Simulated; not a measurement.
# InCu: one candidate of a structure search, part 3 of 3

Where does this trial cell of InCu go when cell and atoms are let free?

DFT PBE, scalar-relativistic, plane waves, PAW. Earlier steps stand in the parts before.

## Step 4: Final relaxation

The end of the coarse run is made exact in the group found at a tolerance of 0.06 Å and reduced to its primitive cell.

input.yaml

```yaml
crystal:
  lattice:
    - [5.0284715766, 0.0, 0.0]
    - [0.0, 5.0284715766, 0.0]
    - [0.0, 0.0, 5.5302766787]
  atoms:
    - { symbol: In, position: [0.0, 0.0, 0.2533947593] }
    - { symbol: In, position: [0.0, 0.0, 0.7466052407] }
    - { symbol: In, position: [0.5, 0.5, 0.0] }
    - { symbol: Cu, position: [0.5, 0.0, 0.0] }
    - { symbol: Cu, position: [0.0, 0.5, 0.0] }
    - { symbol: Cu, position: [0.5, 0.5, 0.5] }
basis:
  ecutwfc: 420
kpoints:
  mp_grid: { grid: [8, 8, 8] }
hamiltonian:
  xc: pbe
scf:
  occupations: { method: gaussian, width: 0.1 }
output:
  forces: true
  stress: true
  eigenvalues: true
relax:
  adjacent_minimum: "off"
  f_tol: 0.01
  max_steps: 80
  cell: { stress_tol: 0.05 }
```

Launch:

```sh
$ dft run input.yaml --threads 1 --pin off --max-ram 2560MiB --backend cpu --events-out ev --progress --plain --runs-dir out
```

Output:

```text
Warning: RAYON_NUM_THREADS=1 ignored (pool sized by the plan → 1); use --threads N
Engine: dft, aarch64-unknown-linux-gnu
Pseudopotentials: kind: paw
Pseudopotential: In, paw, valence charge 13, recommended cutoff 420 eV (normal), In.paw
Pseudopotential: Cu, paw, valence charge 19, recommended cutoff 420 eV (normal), Cu.paw
Functional definition: PBE
  parameter kappa = 0.804
  parameter beta = 0.06672455060314922
  exchange = pbe_x(kappa = kappa, mu = beta*pi^2/3)
  correlation = pbe_c(beta = beta)
Crystal: 6 atoms, lattice volume = 139.836 Å³
Basis set: ecut = 420 eV, 2711 PW (Γ), exchange–correlation on 72×72×80 points (8 copies of the dense FFT grid, shifted against one another)
Bands: 58, of which v1, the nominal top of the filled ones, is band 48 counted from 1 (47 counted from 0)
Symmetry: 16 space group operations
Space group: P4/mmm (ITA 123), of the structure as read, at distance tolerance 5.2e-5 Å
k-points: 75 of 512
Non-local potential: In, projectors of the file, l = 0: 2, l = 1: 2, l = 2: 2, l = 3: 2
Non-local potential: Cu, projectors of the file, l = 0: 3, l = 1: 2, l = 2: 3, l = 3: 1
PAW form: soft (Blöchl's): semilocal exchange-correlation on the pseudo side does not see the compensation charge
PAW one-centre angular grid: In, 590 points (default); XC on 64 Gauss nodes
PAW one-centre angular grid: Cu, 590 points (default); XC on 64 Gauss nodes
Initial density: superposition of atomic densities (neutral atoms: chi_scale 0, normalization atom), corrected by the library's trained network
Initial wavefunctions: pseudopotential atomic-orbital guess
Functional: x = pbe(κ = 0.804, μ = 0.2195149727645171), c = pbe(β = 0.06672455060314922)
SCF iter   1: F=—  HF=-36666.031526 eV  |F-HF|=—  |Δ(HF+E_count)|=         —  Δρ=3.10e-3  dr2=1.38e-2  ethr=1.77e-3  ⟨swp⟩=6.8  Hψ=16858  notcnv=0  defer=33
preconditioner: auto → LDOS  [metal: Δε(μ)=0.009 eV  Ē_g=11.493 eV  σ=0.100 eV  W_gap=0.05  n_scr=32 (ndim 8)  ℏωp=26.6 eV  f_vac=0.049  D(μ)=2.85/eV (n_scr^D=18)  β→1.0]
SCF iter   2: F=—  HF=-36666.034503 eV  |F-HF|=—  |Δ(HF+E_count)|=   2.98e-3  Δρ=5.54e-3  dr2=2.42e-2  ethr=1.43e-5  ⟨swp⟩=2.3  Hψ=8633  notcnv=0  defer=53
SCF iter   3: F=—  HF=-36666.030809 eV  |F-HF|=—  |Δ(HF+E_count)|=   3.69e-3  Δρ=2.47e-3  dr2=5.08e-3  ethr=1.43e-5  ⟨swp⟩=2.0  Hψ=8008  notcnv=0  defer=53
SCF iter   4: F=—  HF=-36666.029657 eV  |F-HF|=—  |Δ(HF+E_count)|=   1.15e-3  Δρ=4.92e-4  dr2=2.09e-4  ethr=5.29e-6  ⟨swp⟩=2.0  Hψ=5141  notcnv=0  defer=53
SCF iter   5: F=—  HF=-36666.029625 eV  |F-HF|=—  |Δ(HF+E_count)|=   3.20e-5  Δρ=3.41e-4  dr2=1.01e-4  ethr=2.18e-7  ⟨swp⟩=2.0  Hψ=7082  notcnv=0  defer=53
SCF iter   6: F=—  HF=-36666.029613 eV  |F-HF|=—  |Δ(HF+E_count)|=   1.19e-5  Δρ=5.15e-5  dr2=2.88e-6  ethr=1.05e-7  ⟨swp⟩=2.0  Hψ=7037  notcnv=0  defer=53
SCF iter   7: F=—  HF=-36666.029645 eV  |F-HF|=—  |Δ(HF+E_count)|=   3.17e-5  Δρ=2.52e-5  dr2=8.79e-7  ethr=3.00e-9  ⟨swp⟩=2.3  Hψ=5938  notcnv=0  defer=53
SCF iter   8: F=-36666.029645 eV  HF=-36666.029645 eV  |F-HF|=3.37e-9  |Δ(HF+E_count)|=   3.06e-8  Δρ=3.34e-6  dr2=1.89e-8  ethr=1.04e-10  ⟨swp⟩=7.8  Hψ=18864  notcnv=0
SCF 1 converged in 8 iterations: F = -36666.029645 eV  dr2 = 1.89e-8
relax step   1: F+E_penalty+E_count = -36666.02964479 eV  Δ(F+E_penalty+E_count) = +0.000e0 eV  max|allowed force component| = 4.324e-2 eV/Å  Δτ_max = 0.0000 Å  P = -0.004 GPa  Ω = 139.836 Å³  (8 SCF iters, dr2 threshold 1.00e-7 eV, accepted)
Crystal: 6 atoms, lattice volume = 139.760 Å³
Basis set: ecut = 420 eV, 2719 PW (Γ), exchange–correlation on 72×72×80 points (8 copies of the dense FFT grid, shifted against one another)
Initial density: handed on by an earlier stage of this run
Initial wavefunctions: those handed on with the density
iter 1 solved again at ethr=2.42e-7 eV; its pass at ethr=3.10e-3 eV (dr2=2.33e-4 eV) is discarded
SCF iter   1: F=—  HF=-36666.031351 eV  |F-HF|=—  |Δ(HF+E_count)|=         —  Δρ=5.05e-4  dr2=2.69e-4  ethr=2.42e-7  ⟨swp⟩=3.0  Hψ=21307  notcnv=0
preconditioner: auto → LDOS  [metal: Δε(μ)=0.013 eV  Ē_g=11.479 eV  σ=0.100 eV  W_gap=0.07  n_scr=32 (ndim 8)  ℏωp=26.7 eV  f_vac=0.050  D(μ)=3.03/eV (n_scr^D=18)  β→1.0]
SCF iter   2: F=—  HF=-36666.031409 eV  |F-HF|=—  |Δ(HF+E_count)|=   5.78e-5  Δρ=6.91e-4  dr2=4.17e-4  ethr=2.42e-7  ⟨swp⟩=2.0  Hψ=7766  notcnv=0
SCF iter   3: F=—  HF=-36666.031348 eV  |F-HF|=—  |Δ(HF+E_count)|=   6.09e-5  Δρ=4.21e-4  dr2=1.50e-4  ethr=2.42e-7  ⟨swp⟩=2.0  Hψ=7960  notcnv=0
SCF iter   4: F=—  HF=-36666.031321 eV  |F-HF|=—  |Δ(HF+E_count)|=   2.73e-5  Δρ=1.05e-4  dr2=1.20e-5  ethr=1.56e-7  ⟨swp⟩=2.5  Hψ=6798  notcnv=0
SCF iter   5: F=—  HF=-36666.031318 eV  |F-HF|=—  |Δ(HF+E_count)|=   2.50e-6  Δρ=3.90e-5  dr2=1.51e-6  ethr=1.25e-8  ⟨swp⟩=2.4  Hψ=6829  notcnv=0
SCF iter   6: F=-36666.031318 eV  HF=-36666.031318 eV  |F-HF|=2.06e-8  |Δ(HF+E_count)|=   3.06e-7  Δρ=6.57e-6  dr2=5.89e-8  ethr=5.10e-10  ⟨swp⟩=5.3  Hψ=16314  notcnv=0
SCF 2 converged in 6 iterations: F = -36666.031318 eV  dr2 = 5.89e-8
relax step   2: F+E_penalty+E_count = -36666.03131801 eV  Δ(F+E_penalty+E_count) = -1.673e-3 eV  max|allowed force component| = 6.158e-2 eV/Å  Δτ_max = 0.0061 Å  P = -0.004 GPa  Ω = 139.760 Å³  energy of the carried Pulay correction = +2.773e-5 eV  (6 SCF iters, dr2 threshold 4.90e-7 eV, accepted)
Crystal: 6 atoms, lattice volume = 139.208 Å³
Basis set: ecut = 420 eV, 2727 PW (Γ), exchange–correlation on 72×72×80 points (8 copies of the dense FFT grid, shifted against one another)
iter 1 solved again at ethr=1.02e-6 eV; its pass at ethr=3.10e-3 eV (dr2=9.77e-4 eV) is discarded
SCF iter   1: F=—  HF=-36666.032075 eV  |F-HF|=—  |Δ(HF+E_count)|=         —  Δρ=1.03e-3  dr2=1.13e-3  ethr=1.02e-6  ⟨swp⟩=2.0  Hψ=18776  notcnv=0
preconditioner: auto → LDOS  [metal: Δε(μ)=0.005 eV  Ē_g=11.487 eV  σ=0.100 eV  W_gap=0.03  n_scr=32 (ndim 8)  ℏωp=26.7 eV  f_vac=0.049  D(μ)=3.13/eV (n_scr^D=18)  β→1.0]
SCF iter   2: F=—  HF=-36666.032332 eV  |F-HF|=—  |Δ(HF+E_count)|=   2.57e-4  Δρ=1.67e-3  dr2=2.13e-3  ethr=1.02e-6  ⟨swp⟩=2.0  Hψ=7965  notcnv=0  recentre
SCF iter   3: F=—  HF=-36666.031903 eV  |F-HF|=—  |Δ(HF+E_count)|=   4.29e-4  Δρ=4.63e-4  dr2=2.26e-4  ethr=1.02e-6  ⟨swp⟩=2.0  Hψ=7955  notcnv=0
SCF iter   4: F=—  HF=-36666.031899 eV  |F-HF|=—  |Δ(HF+E_count)|=   3.87e-6  Δρ=7.93e-5  dr2=5.87e-6  ethr=2.35e-7  ⟨swp⟩=2.0  Hψ=5507  notcnv=0
SCF iter   5: F=—  HF=-36666.031900 eV  |F-HF|=—  |Δ(HF+E_count)|=   1.12e-6  Δρ=9.29e-5  dr2=7.83e-6  ethr=6.12e-9  ⟨swp⟩=2.0  Hψ=7811  notcnv=0
SCF iter   6: F=-36666.031899 eV  HF=-36666.031899 eV  |F-HF|=1.84e-7  |Δ(HF+E_count)|=   1.26e-6  Δρ=1.36e-5  dr2=2.32e-7  ethr=2.47e-10  ⟨swp⟩=3.3  Hψ=17604  notcnv=0
SCF 3 converged in 6 iterations: F = -36666.031899 eV  dr2 = 2.32e-7
relax step   3: F+E_penalty+E_count = -36666.03189859 eV  Δ(F+E_penalty+E_count) = -5.806e-4 eV  max|allowed force component| = 3.249e-2 eV/Å  Δτ_max = 0.0023 Å  P = +0.208 GPa  Ω = 139.208 Å³  energy of the carried Pulay correction = +2.289e-4 eV  (6 SCF iters, dr2 threshold 2.37e-7 eV, accepted)
Crystal: 6 atoms, lattice volume = 139.827 Å³
iter 1 solved again at ethr=8.16e-7 eV; its pass at ethr=3.10e-3 eV (dr2=7.83e-4 eV) is discarded
SCF iter   1: F=—  HF=-36666.032265 eV  |F-HF|=—  |Δ(HF+E_count)|=         —  Δρ=9.01e-4  dr2=9.05e-4  ethr=8.16e-7  ⟨swp⟩=2.4  Hψ=17811  notcnv=0
preconditioner: auto → LDOS  [metal: Δε(μ)=0.011 eV  Ē_g=11.475 eV  σ=0.100 eV  W_gap=0.06  n_scr=32 (ndim 8)  ℏωp=26.6 eV  f_vac=0.050  D(μ)=3.12/eV (n_scr^D=18)  β→1.0]
SCF iter   2: F=—  HF=-36666.032585 eV  |F-HF|=—  |Δ(HF+E_count)|=   3.21e-4  Δρ=1.70e-3  dr2=2.27e-3  ethr=8.16e-7  ⟨swp⟩=2.0  Hψ=7964  notcnv=0  recentre
SCF iter   3: F=—  HF=-36666.032140 eV  |F-HF|=—  |Δ(HF+E_count)|=   4.45e-4  Δρ=3.63e-4  dr2=1.46e-4  ethr=8.16e-7  ⟨swp⟩=2.0  Hψ=7959  notcnv=0
SCF iter   4: F=—  HF=-36666.032116 eV  |F-HF|=—  |Δ(HF+E_count)|=   2.46e-5  Δρ=1.02e-4  dr2=1.13e-5  ethr=1.52e-7  ⟨swp⟩=2.0  Hψ=5017  notcnv=0
SCF iter   5: F=—  HF=-36666.032137 eV  |F-HF|=—  |Δ(HF+E_count)|=   2.11e-5  Δρ=3.75e-5  dr2=1.27e-6  ethr=1.17e-8  ⟨swp⟩=2.0  Hψ=7263  notcnv=0
SCF iter   6: F=—  HF=-36666.032137 eV  |F-HF|=—  |Δ(HF+E_count)|=   2.36e-7  Δρ=1.14e-5  dr2=1.58e-7  ethr=1.32e-9  ⟨swp⟩=2.4  Hψ=6134  notcnv=0
SCF iter   7: F=-36666.032137 eV  HF=-36666.032137 eV  |F-HF|=2.93e-8  |Δ(HF+E_count)|=   1.02e-8  Δρ=4.28e-6  dr2=3.02e-8  ethr=1.38e-10  ⟨swp⟩=4.2  Hψ=13374  notcnv=0
SCF 4 converged in 7 iterations: F = -36666.032137 eV  dr2 = 3.02e-8
relax step   4: F+E_penalty+E_count = -36666.03213681 eV  Δ(F+E_penalty+E_count) = -2.382e-4 eV  max|allowed force component| = 4.123e-3 eV/Å  Δτ_max = 0.0010 Å  P = +0.015 GPa  Ω = 139.827 Å³  energy of the carried Pulay correction = +3.378e-6 eV  (7 SCF iters, dr2 threshold 1.33e-7 eV, accepted)
Initial wavefunctions: pseudopotential atomic-orbital guess (no wavefunctions were taken with the density)
iter 1 solved again at ethr=7.01e-8 eV; its pass at ethr=3.10e-3 eV (dr2=6.73e-5 eV) is discarded
SCF iter   1: F=—  HF=-36666.031692 eV  |F-HF|=—  |Δ(HF+E_count)|=         —  Δρ=1.47e-4  dr2=7.06e-7  ethr=7.01e-8  ⟨swp⟩=3.0  Hψ=28058  notcnv=0
preconditioner: auto → LDOS  [metal: Δε(μ)=0.011 eV  Ē_g=11.470 eV  σ=0.100 eV  W_gap=0.06  n_scr=32 (ndim 8)  ℏωp=26.6 eV  f_vac=0.050  D(μ)=3.12/eV (n_scr^D=18)  β→1.0]
SCF iter   2: F=—  HF=-36666.032110 eV  |F-HF|=—  |Δ(HF+E_count)|=   4.18e-4  Δρ=1.32e-5  dr2=1.60e-7  ethr=7.36e-10  ⟨swp⟩=2.0  Hψ=5975  notcnv=0
SCF iter   3: F=—  HF=-36666.032110 eV  |F-HF|=—  |Δ(HF+E_count)|=   1.11e-7  Δρ=2.97e-5  dr2=7.40e-7  ethr=1.66e-10  ⟨swp⟩=2.0  Hψ=7818  notcnv=0  recentre
SCF iter   4: F=—  HF=-36666.032110 eV  |F-HF|=—  |Δ(HF+E_count)|=   1.43e-7  Δρ=1.04e-6  dr2=2.65e-9  ethr=1.66e-10  ⟨swp⟩=2.0  Hψ=7805  notcnv=0
SCF iter   5: F=—  HF=-36666.032110 eV  |F-HF|=—  |Δ(HF+E_count)|=   2.44e-9  Δρ=1.44e-6  dr2=1.87e-9  ethr=2.76e-12  ⟨swp⟩=2.0  Hψ=5907  notcnv=0
SCF iter   6: F=—  HF=-36666.032110 eV  |F-HF|=—  |Δ(HF+E_count)|=  2.26e-10  Δρ=3.18e-7  dr2=1.02e-10  ethr=1.95e-12  ⟨swp⟩=2.0  Hψ=5670  notcnv=0
SCF iter   7: F=-36666.032110 eV  HF=-36666.032110 eV  |F-HF|=2.18e-11  |Δ(HF+E_count)|=  1.46e-11  Δρ=6.85e-8  dr2=8.88e-12  ethr=1.00e-12  ⟨swp⟩=4.2  Hψ=13565  notcnv=0
SCF 5 converged in 7 iterations: F = -36666.032110 eV  dr2 = 8.88e-12
relax step   5: F+E_penalty+E_count = -36666.03210956 eV  Δ(F+E_penalty+E_count) = +2.725e-5 eV  max|allowed force component| = 4.116e-3 eV/Å  Δτ_max = 0.0000 Å  P = +0.014 GPa  Ω = 139.827 Å³  stress off target by 1.85e-2 GPa  SCF on the basis re-selected at this cell (its energy is not comparable with the rows above)  (7 SCF iters)
basis re-selected at this cell: Δ(F+E_penalty+E_count) = +2.725e-5 eV, ΔP = -0.001 GPa vs the last step (what re-selecting the basis moved, of the pressure what is left beyond the Pulay correction that the steps carried, after the strain that the cell walked since its last selection, with what the two solves' SCF thresholds leave and, on support functions, any second-order correction that the steps lacked; it is no measure of the basis error at this ecutwfc). This SCF's stress stands 1.85e-2 GPa from its target on what of the cell is left free (relax.cell.stress_tol is 5.00e-2 GPa) and its largest allowed force component is 4.12e-3 eV/Å (relax.f_tol is 1.00e-2 eV/Å): within both
SCF converged after 7 iterations
Free energy (F): -36666.032110 eV
Harris-Foulkes:  -36666.032110 eV  (|F-HF|=2.18e-11)
Internal energy: -36666.016487 eV  (E = F + TS)
E sigma→0 (E₀):  -36666.024299 eV
Entropy (-TS):   -0.015622 eV (-2.604 meV/atom)
Fermi energy:    9.253948 eV
--- Per-component energies (eV) ---
  E_band       = -1606.302551
  E_kinetic    = 1625.253270
  E_local      = -20318.871470  (includes V_loc(G=0)·N_el)
  E_nonlocal   = 2290.154809
  E_hartree    = 8865.551616
  E_xc         = -909.504365
  E_vxc        = -637.271877  (∫ρ·V_xc dr)
  E_paw        = -17469.162721  (= ΣΔE_a)
  E_vpaw       = -2296.671318  (= ΣTr[D̂ρ^β])
  E_aug_tail   = 0.000972  (compensation charges beyond the density's cutoff)
  E_ewald      = -10749.438599
  E_smearing   = -0.015622  (= −TS)
  E_closure    = 0.000000  (closes the sum)
  Σ components = -36666.032110   (vs F -36666.032110, Δ=0.00e0)
--- Forces (eV/Å), atoms counted from 1 ---
  atom   1  In     0.00000000     0.00000000    -0.00411626
  atom   2  In     0.00000000     0.00000000     0.00411626
  atom   3  In    -0.00000000     0.00000000     0.00000000
  atom   4  Cu    -0.00000000     0.00000000     0.00000000
  atom   5  Cu     0.00000000     0.00000000     0.00000000
  atom   6  Cu    -0.00000000     0.00000000     0.00000000
  max |Σ_I F_I| component: 1.59e-28 eV/Å
--- Stress (GPa, compression-positive) ---
        0.011896       0.000000       0.000000
        0.000000       0.011896       0.000000
        0.000000       0.000000       0.018535
  P = ⅓ Tr σ = 0.0141 GPa (0.141 kbar)
--- Band table (eV; the first three rows and the last of 75) ---
  k-point 0: bands = ["-103.5005", "-103.5005", "-102.4048", "-60.9721", "-60.9721", "-60.8967", "-60.8967", "-60.7932", "-60.7931", "-59.8927", "-59.7697", "-59.7697", "-6.0882", "-5.6677", "-5.6677", "-5.4828", "-5.4295", "-5.3749", "-5.3543", "-5.3201", "-5.2593", "-5.1678", "-5.1678", "-5.1668", "-5.1320", "-5.1320", "-4.9214", "0.3724", "3.7199", "5.5750", "6.0101", "6.1508", "6.1508", "6.1829", "6.3826", "6.4149", "6.4149", "6.4957", "6.5181", "6.8837", "7.1477", "7.1477", "7.3802", "7.3802", "7.4109", "7.4690", "7.6172", "8.2632", "9.5771", "10.8951", "11.5737", "11.9055", "11.9055", "13.7370", "13.7370", "14.0119", "14.0119", "14.0903"]
  k-point 1: bands = ["-103.5005", "-103.5005", "-102.4048", "-60.9721", "-60.9721", "-60.8967", "-60.8967", "-60.7932", "-60.7931", "-59.8927", "-59.7697", "-59.7697", "-6.0452", "-5.6494", "-5.6494", "-5.4804", "-5.4263", "-5.3769", "-5.3548", "-5.3243", "-5.2574", "-5.1836", "-5.1836", "-5.1659", "-5.1367", "-5.1367", "-4.9659", "0.4265", "3.7264", "4.9495", "6.0106", "6.1426", "6.1426", "6.3325", "6.3828", "6.4146", "6.4146", "6.5024", "6.5181", "6.9830", "7.0889", "7.0889", "7.4105", "7.4684", "7.5058", "7.5058", "7.9131", "8.5240", "9.5935", "10.0815", "11.8674", "11.8674", "12.6187", "12.9521", "12.9521", "13.7708", "14.9719", "14.9719"]
  k-point 2: bands = ["-103.5005", "-103.5005", "-102.4048", "-60.9721", "-60.9721", "-60.8967", "-60.8967", "-60.7932", "-60.7931", "-59.8927", "-59.7697", "-59.7697", "-5.9225", "-5.5972", "-5.5972", "-5.4739", "-5.4173", "-5.3825", "-5.3557", "-5.3353", "-5.2529", "-5.2376", "-5.2376", "-5.1639", "-5.1406", "-5.1406", "-5.0924", "0.5760", "3.6335", "4.2502", "6.0116", "6.1242", "6.1242", "6.3833", "6.3839", "6.4152", "6.4152", "6.5181", "6.5188", "6.9458", "7.0145", "7.0145", "7.4097", "7.4671", "7.7586", "7.7586", "8.0955", "9.2248", "9.6362", "9.7355", "11.5163", "11.5163", "12.5867", "12.5867", "13.2317", "14.0909", "15.6463", "15.9146"]
  k-point 74: bands = ["-103.5005", "-103.5005", "-102.4048", "-60.9727", "-60.9719", "-60.8970", "-60.8963", "-60.7931", "-60.7931", "-59.8927", "-59.7697", "-59.7697", "-5.5667", "-5.4458", "-5.4366", "-5.4366", "-5.4178", "-5.4178", "-5.3863", "-5.3790", "-5.3679", "-5.3642", "-5.3318", "-5.2038", "-5.2010", "-5.1370", "-5.1370", "3.1973", "3.6571", "3.6976", "4.6498", "4.6498", "5.5418", "5.9473", "5.9473", "6.4124", "6.4565", "6.4565", "6.4821", "6.6733", "6.6810", "6.6810", "7.0715", "7.5176", "7.5723", "7.5723", "7.5938", "7.9988", "8.0578", "8.0578", "14.8255", "14.9228", "15.9403", "15.9403", "16.1809", "16.5163", "16.5604", "16.5604"]
--- Relaxed structure (4 steps of the walk, 4 accepted, 1 SCFs on fresh bases) ---
  F+E_penalty+E_count = -36666.03210956 eV   max|allowed force component| = 4.116e-3 eV/Å   (the final SCF, on the basis selected at the relaxed cell)
  cell:  # Å, volume = 139.8267 Å³
    - [5.008271487871389, -1.8658219546525945e-34, 0.0]
    - [-1.8658219546525945e-34, 5.008271487871389, 0.0]
    - [0.0, 0.0, 5.574607651967099]
  atoms:
    - { symbol: In, position: [-2.117125175949647e-34, -6.155883373329829e-38, 0.2542641815546769] }
    - { symbol: In, position: [-2.0198778031659046e-34, -6.155883373329829e-38, 0.7457358184453236] }
    - { symbol: In, position: [0.5, 0.5, -2.6139793370829266e-20] }
    - { symbol: Cu, position: [0.5, 2.376638517551385e-37, -2.6139793370829266e-20] }
    - { symbol: Cu, position: [2.567954022085559e-34, 0.5, -2.6139793370829266e-20] }
    - { symbol: Cu, position: [0.5, 0.5, 0.5] }
```

Wall time 3.2 min (1 thread of Arm Neoverse V2, shared host); peak memory 0.68 GiB.

Relaxation path:

| step | energy from step 1 (eV/cell) | largest force component (eV/Å) | pressure (GPa) | volume (Å³) |
| --- | --- | --- | --- | --- |
| 1 | 0.0000 | 0.0432 | 0.00 | 139.84 |
| 2 | -0.0017 | 0.0616 | 0.00 | 139.76 |
| 3 | -0.0023 | 0.0325 | 0.21 | 139.21 |
| 4 | -0.0025 | 0.0041 | 0.01 | 139.83 |
| 5 | -0.0025 | 0.0041 | 0.01 | 139.83 |

Step 1 is the start. Step 5 repeats the geometry before it on a plane-wave basis chosen anew for that cell, so its energy need not be comparable with the rows above.

|  | before | after | change |
| --- | --- | --- | --- |
| a (Å) | 5.028 | 5.008 | -0.4 % |
| b (Å) | 5.028 | 5.008 | -0.4 % |
| c (Å) | 5.530 | 5.575 | +0.8 % |
| volume (Å³/atom) | 23.31 | 23.30 | 0.0 % |
| shortest distance (Å) | 2.514 | 2.504 | -0.4 % |
| space group (0.01 Å) | P4/mmm | P4/mmm | same |

The run keeps the 16 symmetry operations of the start, so it could not have lowered the symmetry.

## Step 5: Variant: ecutwfc 800 eV

input.yaml

```yaml
crystal:
  lattice:
    - [5.0082714879, 0.0, 0.0]
    - [0.0, 5.0082714879, 0.0]
    - [0.0, 0.0, 5.574607652]
  atoms:
    - { symbol: In, position: [0.0, 0.0, 0.2542641816] }
    - { symbol: In, position: [0.0, 0.0, 0.7457358184] }
    - { symbol: In, position: [0.5, 0.5, 0.0] }
    - { symbol: Cu, position: [0.5, 0.0, 0.0] }
    - { symbol: Cu, position: [0.0, 0.5, 0.0] }
    - { symbol: Cu, position: [0.5, 0.5, 0.5] }
basis:
  ecutwfc: "800 eV"
kpoints:
  mp_grid: { grid: [8, 8, 8] }
hamiltonian:
  xc: pbe
scf:
  occupations: { method: gaussian, width: 0.1 }
output:
  forces: true
  eigenvalues: true
  stress: true
```

Launch:

```sh
$ dft run input.yaml --threads 1 --pin off --max-ram 2560MiB --backend cpu --events-out ev --progress --plain --runs-dir out
```

Output, shortened:

```text
Warning: RAYON_NUM_THREADS=1 ignored (pool sized by the plan → 1); use --threads N
[...]
Pseudopotentials: kind: paw
Pseudopotential: In, paw, valence charge 13, recommended cutoff 420 eV (normal), In.paw
Pseudopotential: Cu, paw, valence charge 19, recommended cutoff 420 eV (normal), Cu.paw
Functional definition: PBE
[...]
Crystal: 6 atoms, lattice volume = 139.827 Å³
[...]
  atom   3  In     0.00000000     0.00000000     0.00000000
  atom   4  Cu     0.00000000    -0.00000000     0.00000000
  atom   5  Cu     0.00000000     0.00000000     0.00000000
  atom   6  Cu     0.00000000     0.00000000     0.00000000
[...]
--- Stress (GPa, compression-positive) ---
        0.002859       0.000000       0.000000
        0.000000       0.002859       0.000000
        0.000000       0.000000       0.009793
  P = ⅓ Tr σ = 0.0052 GPa (0.052 kbar)
--- Band table (eV; the first three rows and the last of 75) ---
[...]
```

Wall time 80 s (1 thread of Arm Neoverse V2, shared host); peak memory 1.2 GiB.

```tsv
run	ending	energy change	pressure (GPa)	gap (eV)	force (eV/Å)	cycles	time
step 4	converged	0	0.0	0.00	0.00	-	3.2 min
variant	converged	-2.4 meV/atom	0.0	0.00	0.00	8	80 s
```

Changing the cutoff moves the energy by -2.4 meV/atom. More plane waves (800 against 420 eV) lower the energy, so the reference carries at least that much basis error.

## Step 6: What came out

What follows sums up all 3 parts. Changes of volume or cell count from the first structure of part 1.

| quantity | value |
| --- | --- |
| symmetry at the end (tolerance 0.05 Å) | space group P4/mmm (No. 123) |
| conventional cell | a = 5.008 Å, b = 5.008 Å, c = 5.575 Å, α = 90.00°, β = 90.00°, γ = 90.00° |
| volume | 23.30 Å³/atom |
| energy over the elements | +0.51 eV/atom |
| gap on the mesh | none (metal) |

The space group P4/mmm (No. 123) is kept, and the volume per atom grows by 19.7 % from the first guess. The formation energy is positive, so the separate elements lie lower. No finished test with a distortion of lower symmetry is shown, so the end may be a saddle point.
